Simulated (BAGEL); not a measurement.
**triplet C2H3BClF: levels of theory compared**

We compute a comparison of 3 runs (UHF/3-21G, ROHF/6-31G*, UHF/6-31G*) of triplet C2H3BClF. 

The results are computed with BAGEL 1.2.2.

30 further runs of the same task are left out: 30 set aside as unsound or not needed.

**1. The molecule**

C2H3BClF has 8 atoms, charge 0, and is taken as a triplet. SMILES of the parent species: `FB/C=C\Cl`. Geometry: relaxed at GFN2-xTB. This is one conformer, not always the lowest. That shape belongs to the parent species and isn't relaxed for this state.

Bond lengths: F1–B2 1.316 Å, B2–C3 1.551 Å, C3–C4 1.338 Å, C4–Cl5 1.705 Å, B2–H6 1.174 Å, C3–H7 1.083 Å, C4–H8 1.082 Å. Angles: F1–B2–C3 120.9°, B2–C3–C4 128.0°, C3–C4–Cl5 124.8°, F1–B2–H6 116.3°, C3–B2–H6 122.7°, B2–C3–H7 117.3°, C4–C3–H7 114.6°, C3–C4–H8 122.7°, Cl5–C4–H8 112.5°.

**2. The energy at UHF/3-21G (density fitting with qzvpp-jkfit) (run 1)**

The input, input.json:

```json
{ "bagel" : [

{
  "title" : "molecule",
  "basis" : "3-21g",
  "df_basis" : "qzvpp-jkfit",
  "angstrom" : true,
  "geometry" : [
    { "atom" : "F", "xyz" : [      -1.338680,       1.388340,       0.634130 ] },
    { "atom" : "B", "xyz" : [      -0.771580,       0.278440,       1.057900 ] },
    { "atom" : "C", "xyz" : [       0.258870,      -0.476180,       0.178330 ] },
    { "atom" : "C", "xyz" : [       0.680350,      -0.160500,      -1.051190 ] },
    { "atom" : "Cl", "xyz" : [       0.150760,       1.191890,      -1.944190 ] },
    { "atom" : "H", "xyz" : [      -1.089120,      -0.094230,       2.124940 ] },
    { "atom" : "H", "xyz" : [       0.702360,      -1.373690,       0.591040 ] },
    { "atom" : "H", "xyz" : [       1.407050,      -0.754060,      -1.590970 ] }
  ]
},

{
  "title" : "uhf",
  "nopen" : 2
},

{
  "title" : "print",
  "file" : "orbitals.molden",
  "orbitals" : true
}

]}
```

Command:

```console
$ BAGEL_NUM_THREADS=1 BAGEL input.json > input.out
```

The log of the run:

```text
* using 1 threads per process

  ===============================================================
  ===============================================================

  *** Geometry ***

  { "atom" : "F", "xyz" : [     -2.529739,      2.623582,      1.198332 ] },
  { "atom" : "B", "xyz" : [     -1.458075,      0.526175,      1.999141 ] },
  { "atom" : "C", "xyz" : [      0.489193,     -0.899850,      0.336995 ] },
[... 4 lines of this table left out ...]
  { "atom" : "H", "xyz" : [      2.658939,     -1.424967,     -3.006498 ] },

  Number of auxiliary basis functions:      484

  Since a DF basis is specified, we compute 2- and 3-index integrals:
    o Being stored without compression. Storage requirement is 0.012 GB

  Number of basis functions:       55
  Number of electrons      :       46

    * METHOD: MOLECULE                             0.18

  *** Open-shell HF ***

  === Nuclear Repulsion ===
   190.9317196402

      * DIIS with orbital gradients will be used.

  === UHF iteration (3-21g) ===
      0       -657.59636231          0.03804184           0.08
      1       -657.68764366          0.02117529           0.08
      2       -657.70830055          0.01213717           0.08
[... 15 lines of this table left out ...]
     18       -657.72062865          0.00000001           0.07
    * SCF iteration converged.

    * S^2 (UHF) is 2.0169

    * Permanent dipole moment:
           (   -0.693469,     1.055615,    -0.147753) a.u.

    * METHOD: UHF                                  1.58

    * METHOD: PRINT                                0.01

  ===============================================================
```

Wall time 1.9 s (1 thread of Arm Neoverse V1, shared host).

**3. The energy at ROHF/6-31G(d) (density fitting with qzvpp-jkfit, spherical functions) (run 2)**

The input, job.json:

```json
{ "bagel": [

{
  "title": "molecule",
  "basis": "6-31gs.json",
  "df_basis": "qzvpp-jkfit",
  "angstrom": true,
  "geometry": [
    { "atom": "F", "xyz": [   -1.338680,    1.388340,    0.634130 ] },
    { "atom": "B", "xyz": [   -0.771580,    0.278440,    1.057900 ] },
    { "atom": "C", "xyz": [    0.258870,   -0.476180,    0.178330 ] },
    { "atom": "C", "xyz": [    0.680350,   -0.160500,   -1.051190 ] },
    { "atom": "Cl", "xyz": [    0.150760,    1.191890,   -1.944190 ] },
    { "atom": "H", "xyz": [   -1.089120,   -0.094230,    2.124940 ] },
    { "atom": "H", "xyz": [    0.702360,   -1.373690,    0.591040 ] },
    { "atom": "H", "xyz": [    1.407050,   -0.754060,   -1.590970 ] }
  ]
},
{ "title": "rohf", "charge": 0, "nopen": 2 },
{ "title": "print", "file": "orbitals.molden", "orbitals": true }

]}
```

The basis set 6-31G* is read from a file made from the Basis Set Exchange's data (not shown).

Command:

```console
$ BAGEL_NUM_THREADS=1 BAGEL job.json > job.out
```

The log of the run:

```text
* using 1 threads per process

  ===============================================================
  ===============================================================

  *** Geometry ***

  { "atom" : "F", "xyz" : [     -2.529739,      2.623582,      1.198332 ] },
  { "atom" : "B", "xyz" : [     -1.458075,      0.526175,      1.999141 ] },
  { "atom" : "C", "xyz" : [      0.489193,     -0.899850,      0.336995 ] },
[... 4 lines of this table left out ...]
  { "atom" : "H", "xyz" : [      2.658939,     -1.424967,     -3.006498 ] },

  Number of auxiliary basis functions:      484

  Since a DF basis is specified, we compute 2- and 3-index integrals:
    o Being stored without compression. Storage requirement is 0.025 GB

  Number of basis functions:       80
  Number of electrons      :       46

    * METHOD: MOLECULE                             0.24

  *** Open-shell HF ***

  === Nuclear Repulsion ===
   190.9317196402

      * DIIS with orbital gradients will be used.

  === ROHF iteration (6-31gs.json) ===
      0       -660.84189856          0.03182431           0.11
      1       -660.95824148          0.01762933           0.12
      2       -660.98664721          0.01043118           0.12
[... 16 lines of this table left out ...]
     19       -661.00385426          0.00000001           0.12
    * SCF iteration converged.

    * S^2 (ROHF) is 2.0000

    * Permanent dipole moment:
           (   -0.660289,     0.949103,    -0.065526) a.u.

    * METHOD: ROHF                                 2.48

    * METHOD: PRINT                                0.02

  ===============================================================
```

Wall time 2.9 s (1 thread of Arm Neoverse V1, shared host); peak memory 0.11 GiB.

**4. The energy at UHF/6-31G(d) (density fitting with qzvpp-jkfit, spherical functions) (run 3)**

The input, hf.json:

```json
{ "bagel" : [

{
  "title" : "molecule",
  "basis" : "6-31gs.json",
  "df_basis" : "qzvpp-jkfit",
  "angstrom" : true,
  "geometry" : [
    { "atom" : "F", "xyz" : [   -1.338680,    1.388340,    0.634130 ] },
    { "atom" : "B", "xyz" : [   -0.771580,    0.278440,    1.057900 ] },
    { "atom" : "C", "xyz" : [    0.258870,   -0.476180,    0.178330 ] },
    { "atom" : "C", "xyz" : [    0.680350,   -0.160500,   -1.051190 ] },
    { "atom" : "Cl", "xyz" : [    0.150760,    1.191890,   -1.944190 ] },
    { "atom" : "H", "xyz" : [   -1.089120,   -0.094230,    2.124940 ] },
    { "atom" : "H", "xyz" : [    0.702360,   -1.373690,    0.591040 ] },
    { "atom" : "H", "xyz" : [    1.407050,   -0.754060,   -1.590970 ] }
  ]
},
{
  "title" : "uhf",
  "nopen" : 2
},
{
  "title" : "print",
  "file" : "orbitals.molden",
  "orbitals" : true
}

]}
```

The basis set 6-31G* is read from a file made from the Basis Set Exchange's data (not shown).

Command:

```console
$ BAGEL_NUM_THREADS=1 BAGEL hf.json > hf.out
```

The log of the run:

```text
* using 1 threads per process

  ===============================================================
  ===============================================================

  *** Geometry ***

  { "atom" : "F", "xyz" : [     -2.529739,      2.623582,      1.198332 ] },
  { "atom" : "B", "xyz" : [     -1.458075,      0.526175,      1.999141 ] },
  { "atom" : "C", "xyz" : [      0.489193,     -0.899850,      0.336995 ] },
[... 4 lines of this table left out ...]
  { "atom" : "H", "xyz" : [      2.658939,     -1.424967,     -3.006498 ] },

  Number of auxiliary basis functions:      484

  Since a DF basis is specified, we compute 2- and 3-index integrals:
    o Being stored without compression. Storage requirement is 0.025 GB

  Number of basis functions:       80
  Number of electrons      :       46

    * METHOD: MOLECULE                             0.24

  *** Open-shell HF ***

  === Nuclear Repulsion ===
   190.9317196402

      * DIIS with orbital gradients will be used.

  === UHF iteration (6-31gs.json) ===
      0       -660.84189856          0.03182431           0.12
      1       -660.96415494          0.01763310           0.12
      2       -660.99351160          0.01041384           0.12
[... 15 lines of this table left out ...]
     18       -661.01133284          0.00000001           0.12
    * SCF iteration converged.

    * S^2 (UHF) is 2.0185

    * Permanent dipole moment:
           (   -0.640248,     0.935793,    -0.084596) a.u.

    * METHOD: UHF                                  2.44

    * METHOD: PRINT                                0.02

  ===============================================================
```

Wall time 2.8 s (1 thread of Arm Neoverse V1, shared host); peak memory 0.11 GiB.

**5. The series**

```
run                                                                level  energy (Eh)  dipole moment (D)   ⟨S²⟩  wall time
  1                         UHF/3-21G (density fitting with qzvpp-jkfit)  -657.720629               3.23  2.017      1.9 s
  2  ROHF/6-31G* (density fitting with qzvpp-jkfit, spherical functions)  -661.003854               2.94  2.000      2.9 s
  3   UHF/6-31G* (density fitting with qzvpp-jkfit, spherical functions)  -661.011333               2.89  2.018      2.8 s
```

**6. Summary of results**

| quantity | value |
| --- | --- |
| run 3: total energy | -661.01133 Eh |
| run 3: dipole moment | 2.89 D |
| run 3: ⟨S²⟩ | 2.018 |

The dipole moment (its size) runs from 2.89 D (UHF/6-31G*) to 3.23 D (UHF/3-21G). All runs together took 7.6 s, the longest 2.9 s.
